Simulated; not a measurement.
# TlAuCl3 (element-swapped structure): how the settings move a single-point run, part 2 of 2

Question: which choices in the input matter for TlAuCl3 (element-swapped structure)?

Reference level DFT r2SCAN, plane waves, PAW, scalar-relativistic, no spin polarisation. The steps go on from the part before.

## 5. Changed: mp_grid.grid [3, 3, 3], hubbard.sites [{species: Au, l: d, u_eff: 3.0}], hubbard.double_counting fll

Contents of input.yaml:

```yaml
crystal:
  lattice:
    - [0.0, 6.646978, 0.0]
    - [6.646978, 0.0, 0.0]
    - [3.323489, 3.323489, -4.833743]
  atoms:
    - { symbol: Au, position: [0.5, 0.5, 0.0] }
    - { symbol: Au, position: [0.0, 0.0, 0.0] }
    - { symbol: Tl, position: [0.75, 0.25, 0.5] }
    - { symbol: Tl, position: [0.25, 0.75, 0.5] }
    - { symbol: Cl, position: [0.2351, 0.2351, 0.0] }
    - { symbol: Cl, position: [0.2351, 0.7649, 0.0] }
    - { symbol: Cl, position: [0.7649, 0.7649, 0.0] }
    - { symbol: Cl, position: [0.7649, 0.2351, 0.0] }
    - { symbol: Cl, position: [0.7282, 0.7282, 0.5436] }
    - { symbol: Cl, position: [0.2718, 0.2718, 0.4564] }
  symmetry: { tolerance: 0.0003 }
kpoints:
  mp_grid: { grid: [3, 3, 3], shift: [0, 0, 0] }
magnetization:
  spin_polarized: false
scf:
  occupations: { method: cold, width: 0.0272 }
hamiltonian:
  pseudopotentials: { kind: paw }
  xc: r2scan
  hubbard: { sites: [{ species: Au, l: d, u_eff: 3.0 }], double_counting: fll }
basis:
  ecutwfc: 500
output:
  forces: true
  stress: true
  eigenvalues: true
  write_density: true
  write_potential: true
  elf: true
  volumetric_format: npy
```

Launch:

```sh
$ dft run input.yaml --threads 1 --pin off --max-ram 2560MiB --backend cpu --events-out ev --progress --plain --runs-dir out
```

What it wrote:

```text
Warning: RAYON_NUM_THREADS=1 ignored (pool sized by the plan → 1); use --threads N
Au: projections on atomic orbitals take those of the free atom [Kr 4d10 4f14] 5s2 5p6 5d10 6s1, of charge +0.00 (hamiltonian.pseudopotentials.projection_atoms); the dataset's partial waves leave at most 9.9e-5 of an orbital's norm unspanned inside its sphere
Tl: projections on atomic orbitals take those of the free atom [Xe 4f14] 5d10 6s2 6p1, of charge +0.00 (hamiltonian.pseudopotentials.projection_atoms); the dataset's partial waves leave at most 3.0e-5 of an orbital's norm unspanned inside its sphere
Cl: projections on atomic orbitals take those of the free atom [Ne] 3s2 3p5, of charge +0.00 (hamiltonian.pseudopotentials.projection_atoms); the dataset's partial waves leave at most 2.1e-7 of an orbital's norm unspanned inside its sphere
Engine: dft, x86_64-unknown-linux-gnu
Pseudopotentials: kind: paw
Pseudopotential: Au, paw, valence charge 19, recommended cutoff 500 eV (meta_gga), Au.paw
Pseudopotential: Tl, paw, valence charge 13, recommended cutoff 500 eV (meta_gga), Tl.paw
Pseudopotential: Cl, paw, valence charge 7, recommended cutoff 500 eV (meta_gga), Cl.paw
Functional definition: r2SCAN
  parameter k0 = 0.174
  parameter k1 = 0.065
  parameter a1 = 4.9479
  exchange = r2scan_x(k0 = k0, k1 = k1, a1 = a1)
  correlation = r2scan_c
Crystal: 10 atoms, lattice volume = 213.566 Å³
Basis set: ecut = 500 eV, 5377 PW (Γ), exchange–correlation on 200×200×200 points (64 copies of the dense FFT grid, shifted against one another)
Bands: 64, of which v1, the nominal top of the filled ones, is band 53 counted from 1 (52 counted from 0)
Symmetry: 16 space group operations
Space group: I4/mmm (ITA 139), of the structure as read, at distance tolerance 1.8e-3 Å
k-points: 6 of 27
Non-local potential: Au, projectors of the file, l = 0: 3, l = 1: 2, l = 2: 2, l = 3: 1
Non-local potential: Tl, projectors of the file, l = 0: 2, l = 1: 2, l = 2: 2, l = 3: 1
Non-local potential: Cl, projectors of the file, l = 0: 2, l = 1: 2, l = 2: 2
PAW form: soft (Blöchl's): semilocal exchange-correlation on the pseudo side does not see the compensation charge
PAW frozen core: Au, regenerated for the run's functional (the file was generated under x = pbe(κ = 0.804, μ = 0.2195149727645171), c = pbe(β = 0.06672455060314922))
PAW frozen core: Tl, regenerated for the run's functional (the file was generated under x = pbe(κ = 0.804, μ = 0.2195149727645171), c = pbe(β = 0.06672455060314922))
PAW frozen core: Cl, regenerated for the run's functional (the file was generated under x = pbe(κ = 0.804, μ = 0.2195149727645171), c = pbe(β = 0.06672455060314922))
PAW one-centre angular grid: Au, 590 points (default); XC on 160 Gauss nodes
PAW one-centre angular grid: Tl, 590 points (default); XC on 160 Gauss nodes
PAW one-centre angular grid: Cl, 302 points (default); XC on 160 Gauss nodes
Initial density: superposition of atomic densities (chi_scale 0.1, normalization cell, long waves of neutral atoms under a Hubbard term (reshape's long-wave potential 0.04 eV rms, cloud 2.47 Å wide))
Initial wavefunctions: pseudopotential atomic-orbital guess
Functional: x = r2scan, c = r2scan; τ floored in thin density (d = 2e-4 eV/Å³)
SCF iter   1: F=—  HF=-55752.878776 eV  |F-HF|=—  |Δ(HF+E_count)|=         —  Δρ=5.35e-2  dr2=1.13e1  dr2_τ=2.79e-1  ethr=3.10e-3  ⟨swp⟩=7.2  Hψ=1462  notcnv=0  defer=1
preconditioner: auto → Resta (q_TF=auto, 2.428 Å⁻¹)  ε∞=4.6  [insulator: Δε(μ)=0.459 eV  Ē_g=12.761 eV  σ=0.027 eV  W_gap=1.00  n_scr=58 (ndim 8)  ℏωp=24.1 eV  f_vac=0.001  D(μ)=-0.00/eV (n_scr^D=0)  ε∞_Penn≈4.6]
SCF iter   2: F=—  HF=-55749.744172 eV  |F-HF|=—  |Δ(HF+E_count)|=    3.13e0  S|Δr|=    0.00e0  Δρ=2.30e-2  dr2=2.48e0  dr2_τ=1.19e-1  ethr=3.10e-3  ⟨swp⟩=3.0  Hψ=766  notcnv=0  defer=20
SCF iter   3: F=—  HF=-55748.853253 eV  |F-HF|=—  |Δ(HF+E_count)|=   8.91e-1  S|Δr|=    0.00e0  Δρ=7.84e-3  dr2=2.94e-1  dr2_τ=2.01e-2  ethr=2.34e-3  ⟨swp⟩=3.0  Hψ=708  notcnv=0  defer=20
SCF iter   4: F=—  HF=-55748.762550 eV  |F-HF|=—  |Δ(HF+E_count)|=   9.07e-2  S|Δr|=    0.00e0  Δρ=3.65e-3  dr2=5.02e-2  dr2_τ=7.60e-3  ethr=2.77e-4  ⟨swp⟩=3.7  Hψ=697  notcnv=0  defer=15
SCF iter   5: F=—  HF=-55748.753012 eV  |F-HF|=—  |Δ(HF+E_count)|=   9.54e-3  S|Δr|=    0.00e0  Δρ=1.18e-3  dr2=3.24e-3  dr2_τ=3.81e-4  ethr=4.73e-5  ⟨swp⟩=4.0  Hψ=795  notcnv=0  defer=15
SCF iter   6: F=—  HF=-55748.753779 eV  |F-HF|=—  |Δ(HF+E_count)|=   7.67e-4  S|Δr|=    0.00e0  Δρ=4.50e-4  dr2=3.82e-4  dr2_τ=1.01e-4  ethr=3.05e-6  ⟨swp⟩=2.0  Hψ=662  notcnv=0  defer=15
SCF iter   7: F=—  HF=-55748.753881 eV  |F-HF|=—  |Δ(HF+E_count)|=   1.02e-4  S|Δr|=    0.00e0  Δρ=1.07e-4  dr2=1.81e-5  dr2_τ=1.81e-6  ethr=3.60e-7  ⟨swp⟩=2.0  Hψ=665  notcnv=0  defer=15
SCF iter   8: F=—  HF=-55748.753695 eV  |F-HF|=—  |Δ(HF+E_count)|=   1.86e-4  S|Δr|=    0.00e0  Δρ=1.58e-5  dr2=5.39e-7  dr2_τ=8.10e-8  ethr=1.71e-8  ⟨swp⟩=2.0  Hψ=618  notcnv=0  defer=15
SCF iter   9: F=-55748.753696 eV  HF=-55748.753696 eV  |F-HF|=1.80e-9  |Δ(HF+E_count)|=   3.10e-7  S|Δr|=    0.00e0  Δρ=2.71e-6  dr2=2.14e-8  dr2_τ=1.23e-9  ethr=9.43e-11  ⟨swp⟩=17.3  Hψ=2972  notcnv=0
SCF 1 converged in 9 iterations: F = -55748.753696 eV  dr2 = 2.14e-8
SCF converged after 9 iterations
Stability not checked: this state was not tested for a lower state beside it, because cold or Methfessel-Paxton smearing, or corrected tetrahedra, fill the levels in a way that the test cannot read (fill_not_monotonic; see scf.lower_state_search)
Free energy (F): -55748.753696 eV
Harris-Foulkes:  -55748.753696 eV  (|F-HF|=1.80e-9)
Internal energy: -55748.753696 eV  (E = F + TS)
E sigma→0 (E₀):  -55748.753696 eV
Fermi energy:    9.422425 eV
Step filling:    the computed levels leave a gap of 0.5885 eV = 21.6 smearing widths at the electron count; against every level under it full and every level over it empty, smearing changes F+E_penalty+E_count by +3.12e-54 meV and its σ→0 estimate by -1.60e-51 meV
--- Per-component energies (eV) ---
  E_band       = -897.700048
  E_kinetic    = 2869.211190
  E_local      = -9281.333483  (includes V_loc(G=0)·N_el)
  E_nonlocal   = 962.359068
  E_hartree    = 3746.568375
  E_xc         = -1509.530456
  E_vxc        = -1749.390356  (∫ρ·V_xc dr)
  E_hubbard    = 1.315428  (on-site DFT+U / exact-exchange correction)
  E_vhub       = -25.798612  (the Hubbard potential's part of the band-sum identity)
  E_paw        = -43840.739349  (= ΣΔE_a)
  E_vpaw       = -1273.496841  (= ΣTr[D̂ρ^β])
  E_aug_tail   = 0.001635  (compensation charges beyond the density's cutoff)
  E_vtau       = 107.611141  (kinetic-family band-sum trace: ∫τ·v_τ [+ j·A + Jᵃ·Aᵃ] dr)
  E_ewald      = -8697.514538
  E_core_change = 0.908434  (= ΣΔE_core)
  E_smearing   = 0.000000  (= −TS)
  E_closure    = -0.000000  (closes the sum)
  Σ components = -55748.753696   (vs F -55748.753696, Δ=0.00e0)
--- Forces (eV/Å), atoms counted from 1 ---
  atom   1  Au     0.00000000    -0.00000000     0.00000000
  atom   2  Au     0.00000000     0.00000000     0.00000000
  atom   3  Tl     0.00000000     0.00000000    -0.00000000
  atom   4  Tl     0.00000000     0.00000000    -0.00000000
  atom   5  Cl     0.89244285     0.89244285     0.00000000
  atom   6  Cl    -0.89244285     0.89244285     0.00000000
  atom   7  Cl    -0.89244285    -0.89244285     0.00000000
  atom   8  Cl     0.89244285    -0.89244285     0.00000000
  atom   9  Cl     0.00000000    -0.00000000     1.40130211
  atom  10  Cl     0.00000000    -0.00000000    -1.40130211
  max |Σ_I F_I| component: 2.22e-16 eV/Å
--- Stress (GPa, compression-positive) ---
       18.727689       0.000000       0.000000
        0.000000      18.727689       0.000000
        0.000000       0.000000      18.953616
  P = ⅓ Tr σ = 18.8030 GPa (188.030 kbar)
--- Band table (eV; the first three rows and the last of 6) ---
  k-point 0: bands = ["-99.4181", "-98.2331", "-50.5593", "-50.5593", "-49.9034", "-49.3838", "-49.0949", "-49.0949", "-8.9562", "-7.9848", "-7.8026", "-7.7673", "-7.7673", "-7.3944", "-2.3026", "-2.3024", "-2.2971", "-2.2971", "-2.2870", "-2.2771", "-2.2671", "-2.2671", "-2.2660", "-2.2491", "-0.1750", "0.0257", "0.5421", "0.6699", "1.3131", "1.3131", "2.6177", "2.6177", "2.7592", "2.7592", "2.9430", "3.0825", "4.0990", "4.1367", "4.1488", "4.4324", "5.3877", "5.4678", "5.4678", "5.6389", "5.6743", "5.6743", "5.6958", "5.7350", "5.7350", "6.5297", "6.6878", "6.6878", "9.1103", "11.0763", "12.0698", "14.3674", "14.3804", "14.4741", "14.4741", "14.7766", "14.7766", "15.1956", "15.2500", "15.2500"]
  k-point 1: bands = ["-99.4181", "-98.2331", "-50.5594", "-50.5594", "-49.9034", "-49.3838", "-49.0949", "-49.0949", "-8.8198", "-7.9731", "-7.9164", "-7.7732", "-7.7732", "-7.4626", "-2.3251", "-2.3186", "-2.3186", "-2.3136", "-2.3136", "-2.3120", "-2.2846", "-2.2838", "-2.2686", "-2.2626", "-0.1501", "0.0210", "0.5389", "0.8854", "1.7087", "1.7087", "2.2786", "2.2786", "2.5122", "2.8936", "2.9841", "3.0573", "3.0573", "4.2524", "4.4301", "5.0184", "5.0184", "5.2838", "5.6618", "5.6618", "6.0049", "6.2901", "6.2901", "6.3463", "6.3463", "6.3472", "6.5426", "6.6054", "7.3024", "11.0683", "12.0718", "12.7549", "13.3451", "13.3800", "13.3800", "13.8653", "13.8653", "16.1101", "16.1101", "16.4336"]
  k-point 2: bands = ["-99.4181", "-98.2331", "-50.5594", "-50.5594", "-49.9034", "-49.3838", "-49.0949", "-49.0949", "-8.7543", "-8.1018", "-7.9746", "-7.7808", "-7.7014", "-7.4344", "-2.3149", "-2.3139", "-2.3066", "-2.3016", "-2.3014", "-2.2934", "-2.2920", "-2.2895", "-2.2754", "-2.2729", "0.3307", "0.3684", "0.7898", "0.9299", "1.4539", "1.5816", "1.8857", "1.9503", "2.0351", "2.3444", "2.6250", "2.8513", "3.7503", "4.0757", "4.6958", "4.8198", "5.3808", "5.5463", "5.5524", "5.6038", "5.9198", "6.0367", "6.1791", "6.3580", "6.4022", "6.6491", "6.6904", "6.8222", "8.9320", "9.6988", "12.4600", "12.6260", "12.7300", "13.7884", "13.8832", "13.9060", "13.9951", "14.7099", "16.7344", "16.7950"]
  k-point 5: bands = ["-99.4181", "-98.2331", "-50.5594", "-50.5594", "-49.9034", "-49.3838", "-49.0949", "-49.0949", "-8.7133", "-8.2240", "-7.8841", "-7.7783", "-7.7253", "-7.4021", "-2.3283", "-2.3215", "-2.3155", "-2.3078", "-2.3075", "-2.3022", "-2.2945", "-2.2809", "-2.2772", "-2.2770", "-0.0942", "0.3640", "0.5775", "0.8956", "1.0599", "1.7497", "2.1826", "2.2108", "2.5901", "2.7870", "2.9545", "3.2441", "3.4027", "4.1642", "4.1672", "4.9349", "4.9816", "5.3116", "5.6589", "5.7669", "5.9924", "6.0177", "6.1991", "6.3311", "6.5506", "6.5623", "6.6304", "6.8886", "7.3542", "10.8679", "12.1047", "12.9675", "13.2606", "13.2961", "13.5633", "13.6413", "13.7848", "15.8882", "16.3569", "16.3722"]
Occupation matrices written to <dir>
```

It took 15 s on 1 thread of an x86-64 CPU, shared host; peak memory 1.1 GiB.

Changing the k-point mesh and Hubbard U moves the energy by +137.3 meV/atom, and the pressure goes from 18.3 to 18.8 GPa, a gap of 0.59 eV opens on the mesh and the largest force goes from 1.65 to 1.40 eV/Å. The U term adds an energy of its own, so the shift says nothing about which run is better. A gap read on a mesh depends on which points the mesh holds, and a coarse mesh shifts the density too. Cost: 9 SCF cycles against 14, 15 s against 29 s.

## 6. The same system, input altered

Contents of input.yaml:

```yaml
crystal:
  lattice:
    - [0.0, 6.646978, 0.0]
    - [6.646978, 0.0, 0.0]
    - [3.323489, 3.323489, -4.833743]
  atoms:
    - { symbol: Au, position: [0.5, 0.5, 0.0] }
    - { symbol: Au, position: [0.0, 0.0, 0.0] }
    - { symbol: Tl, position: [0.75, 0.25, 0.5] }
    - { symbol: Tl, position: [0.25, 0.75, 0.5] }
    - { symbol: Cl, position: [0.2351, 0.2351, 0.0] }
    - { symbol: Cl, position: [0.2351, 0.7649, 0.0] }
    - { symbol: Cl, position: [0.7649, 0.7649, 0.0] }
    - { symbol: Cl, position: [0.7649, 0.2351, 0.0] }
    - { symbol: Cl, position: [0.7282, 0.7282, 0.5436] }
    - { symbol: Cl, position: [0.2718, 0.2718, 0.4564] }
  symmetry: { tolerance: 0.0003 }
kpoints:
  mp_grid: { grid: [4, 4, 4], shift: [0, 0, 0] }
magnetization:
  spin_polarized: false
scf:
  occupations: { method: cold, width: 0.05 }
hamiltonian:
  pseudopotentials: { kind: paw }
  xc: r2scan
basis:
  ecutwfc: 500
output:
  forces: true
  stress: true
  eigenvalues: true
  write_density: true
  write_potential: true
  elf: true
  volumetric_format: npy
total_charge: 1
```

Launch:

```sh
$ dft run input.yaml --threads 1 --pin off --max-ram 2560MiB --backend cpu --events-out ev --progress --plain --runs-dir out
```

What it wrote (excerpt; [...] marks lines left out):

```text
Warning: RAYON_NUM_THREADS=1 ignored (pool sized by the plan → 1); use --threads N
[...]
[... 5 set-up lines as earlier in the session ...]
[...]
Crystal: 10 atoms, lattice volume = 213.566 Å³
Basis set: ecut = 500 eV, 5377 PW (Γ), exchange–correlation on 200×200×200 points (64 copies of the dense FFT grid, shifted against one another)
Bands: 63, of which v1, the nominal top of the filled ones, is band 53 counted from 1 (52 counted from 0)
[... 2 set-up lines as earlier in the session ...]
k-points: 13 of 64
[...]
Free energy (F): -55758.759794 eV
[...]
E sigma→0 (E₀):  -55758.759354 eV
Entropy (-TS):   -0.001319 eV (-0.132 meV/atom)
Fermi energy:    7.821378 eV
[...]
--- Forces (eV/Å), atoms counted from 1 ---
  atom   1  Au     0.00000000    -0.00000000     0.00000000
  atom   2  Au     0.00000000     0.00000000     0.00000000
  atom   3  Tl     0.00000000     0.00000000    -0.00000000
  atom   4  Tl     0.00000000     0.00000000     0.00000000
  atom   5  Cl     1.29748110     1.29748110     0.00000000
  atom   6  Cl    -1.29748110     1.29748110     0.00000000
  atom   7  Cl    -1.29748110    -1.29748110     0.00000000
  atom   8  Cl     1.29748110    -1.29748110     0.00000000
[...]
--- Stress (GPa, compression-positive) ---
       15.592902       0.000000       0.000000
        0.000000      15.592902       0.000000
        0.000000       0.000000      15.252424
  P = ⅓ Tr σ = 15.4794 GPa (154.794 kbar)
--- Band table (eV; the first three rows and the last of 13) ---
[...]
```

Run time: 21 s. Hardware: 1 thread of an x86-64 CPU, shared host; peak memory 1.1 GiB.

## 7. Can this result be trusted?

This run ends as converged. Convergence says nothing about whether the input makes sense.

Look at the input: total_charge is 1. With this charge the calculation describes a differently charged system.

The way back: delete total_charge (the default then holds).

A change of charge puts the total energy on another scale; the pressure goes from 18.3 to 15.5 GPa and the largest force goes from 1.65 to 1.83 eV/Å. The smearing changed too.

## 8. Side by side

The summary covers parts 1 to 2.

```csv
run,ending,energy change,pressure (GPa),gap (eV),force (eV/Å),cycles,time
reference,converged,0,18.3,0.00,1.65,14,29 s
1: chi_scale 0.1,converged,0.0 meV/atom,18.3,0.00,1.65,13,22 s
"2: mp_grid.grid [3, 3, 3], mixing.algorithm broyden, mixing.beta 0.5, xc rpbe",converged,not comparable,22.7,0.68,1.45,9,5.9 s
"3: mp_grid.grid [3, 3, 3], hubbard.sites [{species: Au, l: d, u_eff: 3.0}], hubbard.double_counting fll",converged,+137.3 meV/atom (U changed: no physical gain or loss),18.8,0.59,1.40,9,15 s
"4: occupations.width 0.05, total_charge 1",converged,not comparable,15.5,0.00,1.83,9,21 s
```

Times don't compare one to one where runs were asked for different outputs or read a saved state (see the inputs); cycles may leave out searches for a lower state.

Residual by cycle in the longest SCF loop of each run; runs are numbered as in the table. The quantity is the density residual dr2, in eV.

```csv
cycle,reference,run 1,run 2,run 3,run 4
1,0.205,17,0.0902,11.3,1.9
2,0.0676,4.19,0.0154,2.48,0.109
3,0.0478,1.18,0.00522,0.294,0.0172
5,0.00776,0.222,7.7e-5,0.00324,2.6e-4
6,0.00406,0.00994,8.1e-6,3.8e-4,3.3e-5
7,0.00284,0.00237,8.4e-7,1.8e-5,2.6e-6
8,2.1e-4,7.2e-4,1.3e-7,5.4e-7,2.2e-7
9,6.3e-5,7.0e-5,1.5e-8,2.1e-8,8.6e-9
10,4.4e-5,1.7e-5,-,-,-
12,2.7e-6,1.1e-6,-,-,-
13,3.2e-7,4.1e-8,-,-,-
14,2.2e-8,-,-,-,-
```

What this shows: «chi_scale 0.1» leaves the energy as it was. A changed U is a change of model: its shifts are not errors of convergence. The structure is not at rest: the sound run finds 18 GPa, so these are no properties of the relaxed crystal. 

Caveats on the reference run: its mesh is coarse for a cell with so small a gap or none; the structure is made up and not relaxed.
